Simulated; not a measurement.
**TiTe2: how the settings move a single-point run**

Aim: see which settings change the result for TiTe2, by how much, and at what cost.

Program: an electronic-structure code. Level of theory: reference: DFT, PBE, plane waves, PAW. These are calculated values, not measurements.

1 further run of the same task is left out (it didn't finish).

## Step 1: The starting structure

Symmetry: P-3m1, No. 164, trigonal system. The conventional cell has a = 3.791 Å, b = 3.791 Å, c = 6.554 Å, α = 90.00°, β = 90.00°, γ = 120.00°. Ti (site symmetry -3m) has 6 Te at 2.77 Å as nearest neighbours. Around Te (site symmetry 3m) lie 3 Ti at 2.77 Å.

Structure file:

```xyz
3
Lattice="3.7908 0.0000 0.0000 -1.8954 3.2830 0.0000 0.0000 0.0000 6.5542" Properties=species:S:1:pos:R:3 pbc="T T T"
Ti    0.0000    0.0000    0.0000
Te    0.0000    2.1886    1.6898
Te    1.8954    1.0943    4.8644
```

## Step 2: The reference run

Input file input.yaml:

```yaml
crystal:
  lattice:
    - [3.7908320878, 0.0, 0.0]
    - [-1.8954160439, 3.2829568895, 0.0]
    - [0.0, 0.0, 6.55416263]
  atoms:
    - { symbol: Ti, position: [0.0, 0.0, 0.0] }
    - { symbol: Te, position: [0.3333333333, 0.6666666667, 0.2578174199] }
    - { symbol: Te, position: [0.6666666667, 0.3333333333, 0.7421825801] }
kpoints:
  mp_grid: { grid: [6, 6, 4] }
hamiltonian:
  xc: pbe
scf:
  occupations: { method: fermi_dirac, width: 0.02 }
  n_extra_bands: 4
output:
  forces: true
  stress: true
  eigenvalues: true
```

The run is started by

```bash
> dft run input.yaml --threads 4 --pin off --max-ram 3686MiB --backend cpu --events-out ev --progress --plain --runs-dir out
```

Excerpt of the output:

```text
[...]
Basis set: ecut = 420 eV, 1605 PW (Γ), exchange–correlation on 54×54×90 points (8 copies of the dense FFT grid, shifted against one another)
[...]
k-points: 24 of 144
[...]
SCF iter   1: F=—  HF=-16461.676523 eV  |F-HF|=—  |Δ(HF+E_count)|=         —  Δρ=2.81e-3  dr2=7.81e-3  ethr=1.77e-3  ⟨swp⟩=6.4  Hψ=2859  notcnv=0
preconditioner: auto → LDOS  [insulator: Δε(μ)=0.070 eV  Ē_g=5.967 eV  σ=0.020 eV  W_gap=0.70  n_scr=22 (ndim 8)  ℏωp=16.4 eV  f_vac=0.018  D(μ)=1.35/eV (n_scr^D=2)  ε∞_Penn≈8.6  β→1.0]
SCF iter   2: F=—  HF=-16461.676882 eV  |F-HF|=—  |Δ(HF+E_count)|=   3.59e-4  Δρ=2.91e-3  dr2=1.15e-2  ethr=1.77e-5  ⟨swp⟩=2.9  Hψ=1476  notcnv=0
[...]
SCF iter   6: F=—  HF=-16461.675169 eV  |F-HF|=—  |Δ(HF+E_count)|=   4.94e-8  Δρ=9.37e-6  dr2=1.05e-7  ethr=3.16e-9  ⟨swp⟩=3.0  Hψ=1164  notcnv=0
SCF iter   7: F=-16461.675169 eV  HF=-16461.675169 eV  |F-HF|=1.81e-9  |Δ(HF+E_count)|=   1.72e-8  Δρ=2.54e-6  dr2=3.19e-9  ethr=2.27e-10  ⟨swp⟩=5.4  Hψ=2180  notcnv=0
[...]
SCF converged after 7 iterations
Free energy (F): -16461.675169 eV
[...]
E sigma→0 (E₀):  -16461.674230 eV
[...]
Fermi energy:    10.027486 eV
[...]
  P = ⅓ Tr σ = 0.8276 GPa (8.276 kbar)
[...]
```

Run time: 1.5 s. Hardware: 4 threads of Arm Neoverse N1, shared host; peak memory 0.4 GiB.

## Step 3: Changed: mp_grid.grid [2, 2, 2]

input.yaml, as its differences from that of step 2:

```diff
@@ -10,3 +10,3 @@
 kpoints:
-  mp_grid: { grid: [6, 6, 4] }
+  mp_grid: { grid: [2, 2, 2] }
 hamiltonian:
```

The run is started by

```bash
> dft run input.yaml --threads 4 --pin off --max-ram 3686MiB --backend cpu --events-out ev --progress --plain --runs-dir out
```

The program printed:

```text
Warning: RAYON_NUM_THREADS=4 ignored (pool sized by the plan → 4); use --threads N
scf.n_extra_bands = 4 over 22 filled bands (N_el = 44.0): the run solves 26 bands
Engine: dft, aarch64-unknown-linux-gnu
Pseudopotentials: kind: paw
Pseudopotential: Ti, paw, valence charge 12, recommended cutoff 420 eV (normal), Ti.paw
Pseudopotential: Te, paw, valence charge 16, recommended cutoff 420 eV (normal), Te.paw
Functional definition: PBE
  parameter kappa = 0.804
  parameter beta = 0.06672455060314922
  exchange = pbe_x(kappa = kappa, mu = beta*pi^2/3)
  correlation = pbe_c(beta = beta)
Crystal: 3 atoms, lattice volume = 81.567 Å³
Basis set: ecut = 420 eV, 1605 PW (Γ), exchange–correlation on 54×54×90 points (8 copies of the dense FFT grid, shifted against one another)
Bands: 26, of which v1, the nominal top of the filled ones, is band 22 counted from 1 (21 counted from 0)
Symmetry: 12 space group operations
Space group: P-3m1 (ITA 164), of the structure as read, at distance tolerance 4.3e-5 Å
k-points: 4 of 8
Non-local potential: Ti, projectors of the file, l = 0: 3, l = 1: 2, l = 2: 3, l = 3: 1
Non-local potential: Te, projectors of the file, l = 0: 2, l = 1: 2, l = 2: 2, l = 3: 2
PAW form: soft (Blöchl's): semilocal exchange-correlation on the pseudo side does not see the compensation charge
PAW one-centre angular grid: Ti, 590 points (default); XC on 64 Gauss nodes
PAW one-centre angular grid: Te, 590 points (default); XC on 64 Gauss nodes
Initial density: superposition of atomic densities (neutral atoms: chi_scale 0, normalization atom), corrected by the library's trained network
Initial wavefunctions: pseudopotential atomic-orbital guess
Functional: x = pbe(κ = 0.804, μ = 0.2195149727645171), c = pbe(β = 0.06672455060314922)
SCF iter   1: F=—  HF=-16460.557949 eV  |F-HF|=—  |Δ(HF+E_count)|=         —  Δρ=2.01e-2  dr2=7.18e-1  ethr=1.77e-3  ⟨swp⟩=6.8  Hψ=467  notcnv=0
preconditioner: auto → LDOS  [insulator: Δε(μ)=0.341 eV  Ē_g=5.878 eV  σ=0.020 eV  W_gap=0.67  n_scr=22 (ndim 8)  ℏωp=16.4 eV  f_vac=0.018  D(μ)=8.33/eV (n_scr^D=122)  ε∞_Penn≈8.8  β→1.0]
SCF iter   2: F=—  HF=-16460.477602 eV  |F-HF|=—  |Δ(HF+E_count)|=   8.03e-2  Δρ=1.03e-2  dr2=1.69e-1  ethr=1.63e-3  ⟨swp⟩=2.5  Hψ=157  notcnv=0
SCF iter   3: F=—  HF=-16460.482013 eV  |F-HF|=—  |Δ(HF+E_count)|=   4.41e-3  Δρ=1.03e-2  dr2=1.28e-1  ethr=3.83e-4  ⟨swp⟩=2.5  Hψ=199  notcnv=0
SCF iter   4: F=—  HF=-16460.459594 eV  |F-HF|=—  |Δ(HF+E_count)|=   2.24e-2  Δρ=2.52e-3  dr2=1.09e-2  ethr=2.91e-4  ⟨swp⟩=3.5  Hψ=214  notcnv=0
SCF iter   5: F=—  HF=-16460.458394 eV  |F-HF|=—  |Δ(HF+E_count)|=   1.20e-3  Δρ=6.47e-4  dr2=4.11e-4  ethr=2.48e-5  ⟨swp⟩=3.0  Hψ=213  notcnv=0
SCF iter   6: F=—  HF=-16460.458393 eV  |F-HF|=—  |Δ(HF+E_count)|=   1.05e-6  Δρ=1.78e-4  dr2=2.21e-5  ethr=9.33e-7  ⟨swp⟩=2.5  Hψ=184  notcnv=0
SCF iter   7: F=—  HF=-16460.458422 eV  |F-HF|=—  |Δ(HF+E_count)|=   2.89e-5  Δρ=3.10e-5  dr2=5.06e-7  ethr=5.03e-8  ⟨swp⟩=3.0  Hψ=189  notcnv=0
SCF iter   8: F=-16460.458422 eV  HF=-16460.458422 eV  |F-HF|=2.54e-8  |Δ(HF+E_count)|=   5.30e-7  Δρ=8.58e-6  dr2=4.42e-8  ethr=2.27e-10  ⟨swp⟩=6.8  Hψ=471  notcnv=0
SCF 1 converged in 8 iterations: F = -16460.458422 eV  dr2 = 4.42e-8
SCF converged after 8 iterations
Free energy (F): -16460.458422 eV
Harris-Foulkes:  -16460.458422 eV  (|F-HF|=2.54e-8)
Internal energy: -16460.448530 eV  (E = F + TS)
E sigma→0 (E₀):  -16460.453476 eV
Entropy (-TS):   -0.009892 eV (-3.297 meV/atom)
Fermi energy:    10.403847 eV
--- Per-component energies (eV) ---
  E_band       = -674.234380
  E_kinetic    = 635.012665
  E_local      = -3536.767852  (includes V_loc(G=0)·N_el)
  E_nonlocal   = -610.731450
  E_hartree    = 2050.821814
  E_xc         = -346.093024
  E_vxc        = -330.389692  (∫ρ·V_xc dr)
  E_paw        = -10373.728627  (= ΣΔE_a)
  E_vpaw       = -932.990775  (= ΣTr[D̂ρ^β])
  E_aug_tail   = -0.000248  (compensation charges beyond the density's cutoff)
  E_ewald      = -4278.961807
  E_smearing   = -0.009892  (= −TS)
  E_closure    = 0.000000  (closes the sum)
  Σ components = -16460.458422   (vs F -16460.458422, Δ=0.00e0)
--- Forces (eV/Å), atoms counted from 1 ---
  atom   1  Ti     0.00000000     0.00000000     0.00000000
  atom   2  Te     0.00000000    -0.00000000     0.08828442
  atom   3  Te     0.00000000     0.00000000    -0.08828442
  max |Σ_I F_I| component: 0.00e0 eV/Å
--- Stress (GPa, compression-positive) ---
        0.691118       0.000000       0.000000
        0.000000       0.691118      -0.000000
        0.000000      -0.000000       2.426921
  P = ⅓ Tr σ = 1.2697 GPa (12.697 kbar)
--- Band table (eV) ---
  k-point 0: bands = ["-46.7427", "-26.6237", "-26.6237", "-26.6206", "-26.6206", "-26.5726", "-26.5726", "-26.5711", "-26.5711", "-26.5519", "-26.5500", "-23.0394", "-23.0394", "-22.9795", "-2.3677", "-0.9489", "4.9449", "8.5024", "8.5024", "10.4936", "10.8013", "10.8805", "10.8805", "10.9575", "10.9575", "13.3428"]
  k-point 1: bands = ["-46.7427", "-26.6241", "-26.6241", "-26.6203", "-26.6203", "-26.5727", "-26.5727", "-26.5708", "-26.5708", "-26.5510", "-26.5509", "-23.0394", "-23.0394", "-22.9795", "-1.9209", "-1.6162", "6.7551", "7.4841", "8.5770", "8.5770", "10.6864", "10.6864", "10.8684", "10.8684", "11.4139", "13.7218"]
  k-point 2: bands = ["-46.7400", "-26.6237", "-26.6203", "-26.6146", "-26.6120", "-26.5774", "-26.5757", "-26.5741", "-26.5689", "-26.5470", "-26.5457", "-23.0875", "-23.0488", "-22.9615", "-0.6613", "-0.4919", "5.1199", "6.2995", "7.4020", "7.7729", "8.3891", "8.8449", "10.3903", "11.6885", "12.0005", "12.8163"]
  k-point 3: bands = ["-46.7400", "-26.6242", "-26.6199", "-26.6138", "-26.6126", "-26.5776", "-26.5749", "-26.5728", "-26.5717", "-26.5463", "-26.5460", "-23.0875", "-23.0488", "-22.9616", "-0.6741", "-0.4502", "5.0568", "5.5344", "7.7546", "8.1167", "8.9921", "9.3020", "10.1374", "11.6858", "11.9831", "13.0092"]
```

It took 0.69 s on 4 threads of Arm Neoverse N1, shared host; peak memory 0.33 GiB.

Changing the k-point mesh moves the energy by +405.6 meV/atom, and the pressure goes from 0.8 to 1.3 GPa and the largest force goes from 0.12 to 0.09 eV/Å. Sampling errors of the energy have no fixed sign. Cost: 8 SCF cycles against 7, 0.69 s against 1.5 s.

## Step 4: All runs together

```csv
run,ending,energy change,pressure (GPa),gap (eV),force (eV/Å),cycles,time
reference,converged,0,0.8,0.00,0.12,7,1.5 s
"1: mp_grid.grid [2, 2, 2]",converged,+405.6 meV/atom,1.3,0.00,0.09,8,0.69 s
```

Residual by cycle in the longest SCF loop of each run; runs are numbered as in the table. The quantity is the density residual dr2, in eV.

```csv
cycle,reference,run 1
1,0.00781,0.718
2,0.0115,0.169
3,0.0011,0.128
4,2.9e-5,0.0109
5,1.4e-6,4.1e-4
6,1.1e-7,2.2e-5
7,3.2e-9,5.1e-7
8,-,4.4e-8
```

**Reading.** Changing the k-point mesh moves the energy by +405.6 meV/atom, and the pressure goes from 0.8 to 1.3 GPa and the largest force goes from 0.12 to 0.09 eV/Å. The energy is not variational in the mesh, so the sign tells nothing. Cost: 8 SCF cycles against 7, 0.69 s against 1.5 s. The reference has no spin polarisation; with Ti present, a magnetic state may lie lower.
